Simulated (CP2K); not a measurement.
# CHNOZn (SMILES C1=[N][Zn][O]1): PM6, part 2 of 2

CP2K 2026.2. The steps go on from the part before.

### Step 3. The distorted shape at the same level

Contents of molecule.inp:

```
&GLOBAL
 PROJECT molecule
 RUN_TYPE ENERGY_FORCE
 PRINT_LEVEL MEDIUM
&END GLOBAL

&FORCE_EVAL
 METHOD Quickstep
 &DFT
  &QS
   METHOD PM6
   EPS_DEFAULT 1.0E-10
   &SE
    &COULOMB
     CUTOFF [angstrom] 50
     RC_RANGE [angstrom] 0
    &END COULOMB
    &EXCHANGE
     CUTOFF [angstrom] 50
     RC_RANGE [angstrom] 0
    &END EXCHANGE
   &END SE
  &END QS
  ! cluster boundary conditions
  &POISSON
   PERIODIC NONE
   POISSON_SOLVER ANALYTIC
  &END POISSON
  ! SCF settings
  &SCF
   SCF_GUESS ATOMIC
   EPS_SCF 1.0E-06
   MAX_SCF 50
   &OT
    MINIMIZER DIIS
    PRECONDITIONER FULL_SINGLE_INVERSE
   &END OT
   &OUTER_SCF
    EPS_SCF 1.0E-06
    MAX_SCF 5
   &END OUTER_SCF
  &END SCF
  ! extra output
  &PRINT
   &MOMENTS
    PERIODIC F
    REFERENCE COM
    MAX_MOMENT 1
   &END MOMENTS
   &MO_CUBES
    NLUMO 3
    NHOMO -1
    WRITE_CUBE F
   &END MO_CUBES
   &HIRSHFELD OFF
   &END HIRSHFELD
  &END PRINT
 &END DFT
 ! structure
 &SUBSYS
  ! box in angstrom
  &CELL
   ABC 9.4 10.7 9.9
   PERIODIC NONE
  &END CELL
  &COORD
   SCALED T
   C    0.48414027   0.53687981   0.47803116
   N    0.52136622   0.54681159   0.59538682
   Zn   0.57389122   0.37161776   0.56981278
   O    0.47937537   0.45176159   0.40461318
   H    0.42610878   0.62838224   0.44608136
  &END COORD
 &END SUBSYS
 &PRINT
  &FORCES ON
  &END FORCES
 &END PRINT
&END FORCE_EVAL
```

Started as:

```sh
$ OMP_NUM_THREADS=1 cp2k.psmp -i molecule.inp -o molecule.out
```

The program printed:

```text
CP2K| version string:                                       CP2K version 2026.2
 CP2K| Input file name                                              molecule.inp

 GLOBAL| Basis set file name                                           BASIS_SET
 GLOBAL| Potential file name                                           POTENTIAL
 GLOBAL| Coordinate file name                                      __STD_INPUT__
 GLOBAL| Method name                                                        CP2K
 GLOBAL| Project name                                                   molecule
 GLOBAL| Run type                                                   ENERGY_FORCE
 GLOBAL| FFT library                                                       FFTW3
 GLOBAL| Diagonalization library                                       ScaLAPACK
 GLOBAL| Global print level                                               MEDIUM
 GLOBAL| Total number of message passing processes                             1
 GLOBAL| Number of threads for this process                                    1
 GLOBAL| CPU model name                                                  UNKNOWN

 CELL| Volume [angstrom^3]:                                           995.742000
 CELL| Vector a [angstrom]:       9.400     0.000     0.000   |a| =     9.400000
 CELL| Vector b [angstrom]:       0.000    10.700     0.000   |b| =    10.700000
 CELL| Vector c [angstrom]:       0.000     0.000     9.900   |c| =     9.900000
 CELL| Angle (b,c), alpha [degree]:                                    90.000000
 CELL| Angle (a,c), beta  [degree]:                                    90.000000
 CELL| Angle (a,b), gamma [degree]:                                    90.000000
 CELL| Numerically orthorhombic:                                             YES
 CELL| Periodicity                                                          NONE

 GENERATE|  Preliminary Number of Bonds generated:                             0
 GENERATE|  Achieved consistency in connectivity generation.

                                   2008 - 2015

 SEMIEMPIRICAL|                             Coulomb Integral cutoff/taper values
 SEMIEMPIRICAL| Cutoff [a.u.]                                             94.486
 SEMIEMPIRICAL| Taper  [a.u.]                                             94.486
 SEMIEMPIRICAL| Range  [a.u.]                                              0.000

 SEMIEMPIRICAL|                            Exchange Integral cutoff/taper values
 SEMIEMPIRICAL| Cutoff [a.u.]                                             94.486
 SEMIEMPIRICAL| Taper  [a.u.]                                             94.486
 SEMIEMPIRICAL| Range  [a.u.]                                              0.000

 ATOMIC KIND INFORMATION

  1. Atomic kind: C                                     Number of atoms:       1

     Orbital Basis Set                                             Carbon_STO-6G

       Number of orbital shell sets:                                           2
       Number of orbital shells:                                               2
       Number of primitive Cartesian functions:                               12
       Number of Cartesian basis functions:                                    4
       Number of spherical basis functions:                                    4
       Norm type:                                                              2

     AE Potential information for                                         Carbon
       Gaussian exponent of the core charge distribution:               3.373250
       Electronic configuration (s p d ...):                       2   2   0   0

  2. Atomic kind: N                                     Number of atoms:       1

     Orbital Basis Set                                           Nitrogen_STO-6G

       Number of orbital shell sets:                                           2
       Number of orbital shells:                                               2
       Number of primitive Cartesian functions:                               12
       Number of Cartesian basis functions:                                    4
       Number of spherical basis functions:                                    4
       Norm type:                                                              2

     AE Potential information for                                       Nitrogen
       Gaussian exponent of the core charge distribution:               3.555556
       Electronic configuration (s p d ...):                       2   3   0   0

  3. Atomic kind: Zn                                    Number of atoms:       1

     Orbital Basis Set                                               Zinc_STO-6G

       Number of orbital shell sets:                                           2
       Number of orbital shells:                                               2
       Number of primitive Cartesian functions:                               12
       Number of Cartesian basis functions:                                    4
       Number of spherical basis functions:                                    4
       Norm type:                                                              2

     AE Potential information for                                           Zinc
       Gaussian exponent of the core charge distribution:               1.280000
       Electronic configuration (s p d ...):                       2   0   0   0

  4. Atomic kind: O                                     Number of atoms:       1

     Orbital Basis Set                                             Oxygen_STO-6G

[... 105 lines left out ...]

  Step     Update method      Time    Convergence         Total energy    Change
  ------------------------------------------------------------------------------
     1 OT DIIS     0.80E-01    0.0     0.40881294       -19.3735092045 -1.94E+01
     2 OT DIIS     0.80E-01    0.0     0.23598166       -21.1953802949 -1.82E+00
     3 OT DIIS     0.80E-01    0.0     0.24106042       -21.6790502079 -4.84E-01
[... 46 lines of this table left out ...]
    50 OT DIIS     0.80E-01    0.0     0.00018141       -23.1669811282 -1.83E-06

  Leaving inner SCF loop after reaching    50 steps.

  Core-core repulsion energy [eV]:                            883.00547120046713
  Core Hamiltonian energy [eV]:                             -1050.82887105594114
  Two-electron integral energy [eV]:                         -925.16443284062302
  Electronic energy [eV]:                                   -1513.41108747625253

  Total energy [eV]:                                         -630.40561627578552

  Atomic reference energy [eV]:                               634.40587295904038
  Heat of formation [kcal/mol]:                                92.24811789287520

  outer SCF iter =    1 RMS gradient =   0.18E-03 energy =        -23.1669811282

  ----------------------------------- OT ---------------------------------------
  Minimizer      : DIIS                : direct inversion
                                         in the iterative subspace
                                         using   7 DIIS vectors
                                         safer DIIS on
  Preconditioner : FULL_SINGLE_INVERSE : inversion of
                                         H + eS - 2*(Sc)(c^T*H*c+const)(Sc)^T
  Precond_solver : DEFAULT
  stepsize       :    0.08000000                  energy_gap     :    0.08000000
  eps_taylor     :   0.10000E-15                  max_taylor     :             4
  ----------------------------------- OT ---------------------------------------

  Step     Update method      Time    Convergence         Total energy    Change
  ------------------------------------------------------------------------------
     1 OT DIIS     0.80E-01    0.0     0.00053723       -23.1669879629 -6.83E-06
     2 OT DIIS     0.80E-01    0.0     0.00039740       -23.1669909916 -3.03E-06
     3 OT DIIS     0.80E-01    0.0     0.00023671       -23.1669945270 -3.54E-06
[... 11 lines of this table left out ...]
    15 OT DIIS     0.80E-01    0.0     0.00000087       -23.1669976795 -9.55E-11

  *** SCF run converged in    15 steps ***

  Core-core repulsion energy [eV]:                            883.00547120046713
  Core Hamiltonian energy [eV]:                             -1050.79585238390109
  Two-electron integral energy [eV]:                         -925.23137095297670
  Electronic energy [eV]:                                   -1513.41153786038944

  Total energy [eV]:                                         -630.40606665992232

  Atomic reference energy [eV]:                               634.40587295904038
  Heat of formation [kcal/mol]:                                92.23773178712145

  outer SCF iter =    2 RMS gradient =   0.87E-06 energy =        -23.1669976795
  outer SCF loop converged in   2 iterations or   65 steps

 POPULATION ANALYSIS

  # Atom   Element   Kind        Atomic population                    Net charge
       1      C         1                 3.677537                      0.322463
       2      N         2                 5.501113                     -0.501113
       3      Zn        3                 1.493422                      0.506578
       4      O         4                 6.549360                     -0.549360
       5      H         5                 0.778569                      0.221431
 # Total charge                          18.000000                     -0.000000

 SE_DIPOLE| Dipole type                                             non-periodic
 SE_DIPOLE| Moment [a.u.]          -0.44137671       1.24431616      -0.10648633
 SE_DIPOLE| Moment [Debye]         -1.12186759       3.16273591      -0.27066122
 SE_DIPOLE| Derivative [a.u.]       0.00000000       0.00000000       0.00000000

 *** WARNING in qs_scf_post_se.F:140 :: Printing of MO cube files not ***
 *** implemented for Semi-Empirical method.                           ***

 ENERGY| Total FORCE_EVAL ( QS ) energy [hartree]            -23.166997679516676

 FORCES| Atomic forces [hartree/bohr]
 FORCES|   Atom     x               y               z               |f|
 FORCES|      1 -7.46410545E-02  2.02216623E-01 -2.22157700E-02   2.16694232E-01
 FORCES|      2  5.43014211E-02  2.43737467E-02  1.63134668E-01   1.73653804E-01
 FORCES|      3  2.18239589E-02 -5.03799014E-02  1.88749586E-02   5.80575896E-02
 FORCES|      4 -4.18936152E-03 -1.76760321E-01 -1.49924526E-01   2.31817008E-01
 FORCES|      5  2.70503602E-03  5.49852094E-04 -9.86933021E-03   1.02480845E-02
 FORCES| Sum     1.11022302E-16  1.11022302E-16 -2.77555756E-16
 FORCES| Total atomic force                                       3.18887286E-16

 MEMORY| Estimated peak process memory [MiB]                                 139

 -------------------------------------------------------------------------------
 ----                             MULTIGRID INFO                            ----
 -------------------------------------------------------------------------------
 total grid count     :          2970              cutoff [a.u.]            1.00

 -------------------------------------------------------------------------------
 -                                                                             -
 -                                T I M I N G                                  -
 -                                                                             -
 -------------------------------------------------------------------------------
 SUBROUTINE                       CALLS  ASD         SELF TIME        TOTAL TIME
                                MAXIMUM       AVERAGE  MAXIMUM  AVERAGE  MAXIMUM
 CP2K                                 1  1.0    0.002    0.002    0.361    0.361
 qs_forces                            1  2.0    0.000    0.000    0.355    0.355
 qs_energies                          1  3.0    0.000    0.000    0.354    0.354
 scf_env_do_scf                       1  4.0    0.000    0.000    0.352    0.352
 scf_env_do_scf_inner_loop           65  5.0    0.003    0.003    0.345    0.345
 qs_scf_new_mos                      65  6.0    0.000    0.000    0.314    0.314
 qs_scf_loop_do_ot                   65  7.0    0.000    0.000    0.314    0.314
 ot_scf_mini                         65  8.0    0.000    0.000    0.299    0.299
 dbcsr_multiply_generic            1305 11.2    0.017    0.017    0.268    0.268
 ot_mini                             65  9.0    0.000    0.000    0.205    0.205
 qs_ot_get_derivative                65 10.0    0.000    0.000    0.170    0.170
 make_m2s                          2610 12.2    0.008    0.008    0.112    0.112
 qs_ot_get_derivative_diag           49 11.0    0.000    0.000    0.105    0.105
 multiply_cannon                   1305 12.2    0.047    0.047    0.073    0.073
 qs_ot_get_p                         67  8.9    0.000    0.000    0.066    0.066
 -------------------------------------------------------------------------------

 -------------------------------------------------------------------------------
```

Run time: 0.56 s. Hardware: 1 thread of Arm Neoverse V2, shared host.

### Step 4. Outcome

The summary covers parts 1 to 2.

At PM6:

| quantity | value |
| --- | --- |
| first shape: total energy | -23.20469 Eh |
| first shape: dipole moment | 3.78 D |
| first shape: heat of formation at this unrelaxed shape | 68.6 kcal/mol |
| first shape: largest force on an atom | 4.940 eV/Å |
| distorted shape: total energy | -23.16700 Eh |
| distorted shape: dipole moment | 3.37 D |
| distorted shape: heat of formation at this unrelaxed shape | 92.2 kcal/mol |
| distorted shape: largest force on an atom | 11.921 eV/Å |
| energy change with the atoms displaced | 1.026 eV |

In words: With the atoms displaced the energy rises by 1.03 eV (99 kJ/mol). The first shape isn't relaxed at this level, so the change isn't measured from a minimum. The largest force (first shape) is 4.94 eV/Å: the shape isn't a stationary point for this species at this level.
